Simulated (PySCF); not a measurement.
# C5H9NO2: the cost of one run

Programs: PySCF 2.14.0, with density-fitted response routines of our own. Each step states its level of theory. These are calculated values for one molecule in the gas phase, unless marked as measured. Atoms count from 0, in the outputs and in this text.

## 1. The molecule as given

17 atoms, charge 0, multiplicity 1; geometry from: GFN2-xTB.

Bonds of the start (Å): O0–N1 1.21, N1–O2 1.21, N1–C3 1.48, C3–C4 1.54, C4–C5 1.53, C5–C6 1.53, C6–C7 1.53, C7–C3 1.53, C3–H8 1.09, C4–H9 1.09, C4–H10 1.09, C5–H11 1.09, C5–H12 1.09, C6–H13 1.09, C6–H14 1.09, C7–H15 1.09, C7–H16 1.09.

## 2. Optimising the geometry at PBE0-D3(BJ)/def2-SVP

What the job is given:

```
{"job": {"xc": "PBE0", "basis": "def2-SVP", "d3": "d3bj", "grid": 1, "kind": "geom"}, "charge": 0, "multiplicity": 1}
O      1.545007     1.157492    -1.413239
N      1.901891     0.518131    -0.454809
O      3.035085     0.154860    -0.243605
C      0.880586     0.084150     0.528239
C      0.259931    -1.219081    -0.012119
C     -1.005632    -0.753057    -0.724240
C     -1.535848     0.324094     0.216508
C     -0.273715     1.087465     0.634353
H      1.420572    -0.080268     1.462389
H      0.002246    -1.864783     0.827924
H      0.945593    -1.763259    -0.661223
H     -0.750943    -0.311226    -1.688124
H     -1.713356    -1.563632    -0.885457
H     -2.267236     0.973907    -0.258495
H     -2.001975    -0.140876     1.086460
H     -0.354637     1.500420     1.638136
H     -0.094569     1.907692    -0.062608
```

Launch:

```bash
$ OMP_NUM_THREADS=1 python probes_run.py task.json out
```

One launch serves the whole session: the jobs run in the order shown.

**Question.** How long does this first job take on 1 thread of Intel Xeon Platinum 8488C, shared host, and how much memory does it need?

About 62 s, with a peak of 0.73 GiB.
